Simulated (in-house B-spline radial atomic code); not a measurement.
**Lv⁴⁵⁺: ionisation energy by several methods**

How far do functionals differ on the ionisation energy of Lv⁴⁵⁺? Each run solves Lv⁴⁵⁺ and then the next ion ([Xe] 4f14 5d2).

Program: in-house B-spline radial atomic code version 1. Level of theory: scalar-relativistic (X2C), several functionals, spin-polarised; spherical all-electron atom at the radial basis limit. These are calculated values, not measurements, unless marked.

## Step 1: Starting point

```
element       : livermorium (Z = 116)
charge        : +45
electrons     : 71
configuration : [Xe] 4f14 5d3
nucleus       : Fermi, rms radius 6.123 fm
```

The outer shells:

[Xe] 4f14 5d3
```
[Xe] core
4f [↑↓][↑↓][↑↓][↑↓][↑↓][↑↓][↑↓]
5d [↑ ][↑ ][↑ ][  ][  ]
```

Where spins are not typed, each open shell is filled with up spins first.

The configuration is taken from the isoelectronic series, and need not be the lowest at this charge.

## Step 2: LDA (PW92)

The run's settings:

```ini
Z = 116
electrons = 71.0
configuration = [Xe] 4f14 5d3
hamiltonian = x2c
method = lda,pw
spin_polarised = True
nucleus = fermi
rms_radius = 6.122588435307758
mass_number = 293
atomic_mass = 293.204583
speed_of_light = 137.035999084
```

From the run's result record (rounded, not every field):

```text
status: converged
scf [iteration, energy, orbital gradient]:
  - [1, -50372.2558612, 11.1]
  - [2, -50644.6382158, 3.79]
  - [3, -50682.6232982, 1.3]
  - [4, -50686.839438, 0.427]
  - [5, -50687.2351122, 0.146]
  - [6, -50687.3069997, 0.0042]
  - [7, -50687.3070223, 2.76e-05]
  - [8, -50687.3070223, 1.66e-06]
  - [9, -50687.3070223, 2.26e-08]
energy [hartree]: {"total": -50687.3070223, "kinetic": 75949.3666138, "nuclear": -139256.39989, "coulomb": 13291.7795033, "xc": -672.053249321}
orbitals [hartree, bohr; first row names the columns]:
  - ["name", "occ", "eps", "<r>", "<r^2>", "<1/r>", "r_max"]
  - ["1s up", 1.0, -7789.9225, 0.0080711, 0.000101, 262.32, 0.0036006]
  - ["1s down", 1.0, -7789.9208, 0.0080711, 0.000101, 262.32, 0.0036006]
  - ["2s up", 1.0, -1662.1781, 0.03713, 0.0017143, 66.616, 0.031605]
  - ["2s down", 1.0, -1662.1204, 0.037129, 0.0017142, 66.618, 0.031604]
  - ["2p up", 3.0, -1255.9205, 0.038316, 0.0018312, 34.774, 0.028959]
  - ["2p down", 3.0, -1255.8648, 0.038315, 0.0018312, 34.774, 0.028959]
  - ["3s up", 1.0, -493.68376, 0.099853, 0.011605, 21.911, 0.093232]
  - ["3s down", 1.0, -493.64836, 0.099853, 0.011604, 21.91, 0.093234]
  - ["3p up", 3.0, -385.47932, 0.10953, 0.014072, 13.696, 0.10164]
  - ["3p down", 3.0, -385.444, 0.10952, 0.014071, 13.696, 0.10164]
  - ["3d up", 5.0, -315.69821, 0.10321, 0.012444, 11.606, 0.085328]
  - ["3d down", 5.0, -315.64899, 0.10321, 0.012444, 11.606, 0.085335]
  - ["4s up", 1.0, -184.53243, 0.21322, 0.051597, 8.9974, 0.20651]
  - ["4s down", 1.0, -184.47477, 0.21322, 0.051594, 8.9966, 0.20652]
  - ["4p up", 3.0, -148.93171, 0.2392, 0.065187, 6.2534, 0.23134]
  - ["4p down", 3.0, -148.87487, 0.23916, 0.065156, 6.2539, 0.23136]
  - ["4d up", 5.0, -122.67325, 0.24858, 0.071009, 5.3848, 0.23595]
  - ["4d down", 5.0, -122.60691, 0.24848, 0.070945, 5.3863, 0.23597]
  - ["5s up", 1.0, -88.425248, 0.4024, 0.18108, 4.2756, 0.40087]
  - ["5s down", 1.0, -88.220264, 0.40189, 0.18067, 4.2858, 0.40043]
  - ["5p up", 3.0, -75.070315, 0.4506, 0.22754, 3.2411, 0.4513]
  - ["5p down", 3.0, -74.827179, 0.45023, 0.22721, 3.2457, 0.45082]
  - ["4f up", 7.0, -100.95482, 0.2332, 0.062242, 4.987, 0.19639]
  - ["4f down", 7.0, -100.89192, 0.23307, 0.062158, 4.9888, 0.19638]
  - ["5d up", 3.0, -64.251854, 0.48408, 0.26414, 2.8419, 0.48472]
sum_r [bohr^k]: {"-1": 1324.32, "1": 14.77896, "2": 4.839879}
radius_at_0.001 [bohr]: 1.132
radius_enclosing [bohr]: {"0.5": 0.1771, "0.9": 0.4313, "0.99": 0.6684}
slater [hartree]:
  F0(5p up,5p up): 1.9867
  F2(5p up,5p up): 1.0546
  F0(5p up,5p down): 1.9875
  F2(5p up,5p down): 1.0547
  F0(5p up,5d up): 1.9122
  F2(5p up,5d up): 0.99826
  G1(5p up,5d up): 1.2583
  G3(5p up,5d up): 0.80292
  F0(5p down,5p down): 1.9883
  F2(5p down,5p down): 1.0547
  F0(5p down,5d up): 1.9129
  F2(5p down,5d up): 0.99813
  F0(5d up,5d up): 1.8492
  F2(5d up,5d up): 0.96679
  F4(5d up,5d up): 0.67152
ionisation_energy [hartree]: 65.1094115
```

It took 0.21 s on 1 thread, shared host.

The run also solves the next ion with the same method; the record keeps the difference, ionisation_energy. radius_at_0.001 is where the density falls to 0.001 electrons per bohr³.

Radial density 4πr²n(r) and radial functions P(r) = rR(r):

```csv
r (bohr),4πr²n,5p down,5d up
0.00100,146.1,0.0323,0.0002
0.00148,180.4,0.0522,0.0005
0.00219,209.5,0.0846,0.0012
0.00324,223.7,0.1368,0.0030
0.00479,213.6,0.2180,0.0078
0.00709,181.5,0.3365,0.0199
0.0105,155.3,0.4875,0.0500
0.0155,176.9,0.6265,0.1184
0.0229,235.4,0.6400,0.2594
0.0339,236.1,0.3480,0.4996
0.0501,188.5,-0.3005,0.7682
0.0741,232.2,-0.8382,0.7684
0.110,207.1,-0.3309,0.0829
0.162,165.0,0.9449,-0.9349
0.240,166.1,0.7048,-0.7649
0.354,70.20,-1.2923,0.9696
0.524,31.78,-1.6548,1.7013
0.775,2.719,-0.4633,0.6544
1.15,0.01200,-0.0244,0.0527
1.69,1.124e-06,-0.0001,0.0006
```

On the record's full grid the radial density has clear maxima near r = 0.0032, 0.028, 0.090, 0.20 bohr.

X-ray form factor of the spherical density:

```csv
sinθ/λ (1/Å),f (electrons)
0,71.000
0.1,70.645
0.2,69.599
0.3,67.919
0.4,65.692
0.6,60.044
0.8,53.611
1,47.229
1.4,36.462
1.8,28.772
2.5,20.121
4,12.565
6,7.988
```

## Step 3: AM05, a GGA

Settings: those of step 2 with these lines changed.

```diff
@@ -4,3 +4,3 @@
 hamiltonian = x2c
-method = lda,pw
+method = am05
 spin_polarised = True
```

Result record:

```text
status: converged
iterations: 9
energy [hartree]: {"total": -50691.5499391, "kinetic": 75974.8757415, "nuclear": -139282.134834, "coulomb": 13292.0628501, "xc": -676.353696281}
orbitals [hartree, bohr; first row names the columns]:
  - ["name", "occ", "eps", "<r>"]
  - ["1s up", 1.0, -7790.5657, 0.0080693]
  - ["1s down", 1.0, -7790.5645, 0.0080693]
  - ["2s up", 1.0, -1662.4037, 0.037124]
  - ["2s down", 1.0, -1662.3458, 0.037123]
  - ["2p up", 3.0, -1255.8312, 0.038318]
  - ["2p down", 3.0, -1255.7753, 0.038317]
  - ["3s up", 1.0, -493.74228, 0.099841]
  - ["3s down", 1.0, -493.70751, 0.099841]
  - ["3p up", 3.0, -385.45299, 0.10953]
  - ["3p down", 3.0, -385.41825, 0.10952]
  - ["3d up", 5.0, -315.68008, 0.10321]
  - ["3d down", 5.0, -315.63026, 0.10322]
  - ["4s up", 1.0, -184.55021, 0.2132]
  - ["4s down", 1.0, -184.4948, 0.2132]
  - ["4p up", 3.0, -148.9245, 0.23919]
  - ["4p down", 3.0, -148.87214, 0.23915]
  - ["4d up", 5.0, -122.6657, 0.24857]
  - ["4d down", 5.0, -122.60363, 0.24848]
  - ["5s up", 1.0, -88.42717, 0.40244]
  - ["5s down", 1.0, -88.212617, 0.40182]
  - ["5p up", 3.0, -75.071641, 0.45058]
  - ["5p down", 3.0, -74.808945, 0.45008]
  - ["4f up", 7.0, -100.9464, 0.2332]
  - ["4f down", 7.0, -100.88631, 0.23307]
  - ["5d up", 3.0, -64.251513, 0.4839]
sum_r [bohr^k]: {"-1": 1324.646, "1": 14.77782, "2": 4.838504}
ionisation_energy [hartree]: 65.1073034
```

Wall time 0.22 s (1 thread, shared host).

## Step 4: PBE, a GGA

Settings: those of step 3 with these lines changed.

```diff
@@ -4,3 +4,3 @@
 hamiltonian = x2c
-method = am05
+method = pbe,pbe
 spin_polarised = True
```

Result record:

```text
status: converged
iterations: 9
energy [hartree]: {"total": -50719.7832028, "kinetic": 76076.7421599, "nuclear": -139385.915318, "coulomb": 13294.2997128, "xc": -704.90975746}
orbitals [hartree, bohr; first row names the columns]:
  - ["name", "occ", "eps", "<r>"]
  - ["1s up", 1.0, -7797.7233, 0.0080608]
  - ["1s down", 1.0, -7797.723, 0.0080608]
  - ["2s up", 1.0, -1663.8296, 0.037094]
  - ["2s down", 1.0, -1663.7714, 0.037093]
  - ["2p up", 3.0, -1256.1163, 0.038308]
  - ["2p down", 3.0, -1256.0602, 0.038307]
  - ["3s up", 1.0, -494.12828, 0.099771]
  - ["3s down", 1.0, -494.09897, 0.099771]
  - ["3p up", 3.0, -385.53578, 0.10949]
  - ["3p down", 3.0, -385.5067, 0.10949]
  - ["3d up", 5.0, -315.68267, 0.1032]
  - ["3d down", 5.0, -315.63497, 0.1032]
  - ["4s up", 1.0, -184.69668, 0.21309]
  - ["4s down", 1.0, -184.63993, 0.21311]
  - ["4p up", 3.0, -148.9897, 0.23908]
  - ["4p down", 3.0, -148.94005, 0.23905]
  - ["4d up", 5.0, -122.68732, 0.2485]
  - ["4d down", 5.0, -122.62728, 0.24841]
  - ["5s up", 1.0, -88.437924, 0.40244]
  - ["5s down", 1.0, -88.209112, 0.40179]
  - ["5p up", 3.0, -75.076888, 0.45063]
  - ["5p down", 3.0, -74.797251, 0.45024]
  - ["4f up", 7.0, -100.94285, 0.2332]
  - ["4f down", 7.0, -100.88429, 0.23306]
  - ["5d up", 3.0, -64.248349, 0.48412]
sum_r [bohr^k]: {"-1": 1325.842, "1": 14.77685, "2": 4.838523}
ionisation_energy [hartree]: 65.1013949
```

Run time: 0.21 s. Hardware: 1 thread, shared host.

## Step 5: Results

| method | rung | total energy (hartree) | ΔSCF (eV) | −ε highest (eV) |
| --- | --- | --- | --- | --- |
| LDA (PW92) | LDA | -50687.3070 | 1771.72 | 1748.38 (5d up) |
| AM05 | GGA | -50691.5499 | 1771.66 | 1748.37 (5d up) |
| PBE | GGA | -50719.7832 | 1771.50 | 1748.29 (5d up) |

**Reading.** For the ionisation energy the methods span 0.22 eV, from PBE (1771.50 eV) to LDA (PW92) (1771.72 eV), which is 0.012 % of the mean. No tabulated value is at hand. Relativistic terms that a run leaves out are large in so heavy an atom.

Members of this set that are not shown: 4 used exact exchange with fractional occupations of an open shell, which is unsound here.

What each method cost (CPU seconds, one thread, shared host; runs marked * also made radial tables):

| method | CPU time |
| --- | --- |
| LDA (PW92)* | 0.21 s |
| PBE | 0.21 s |
| AM05 | 0.22 s |
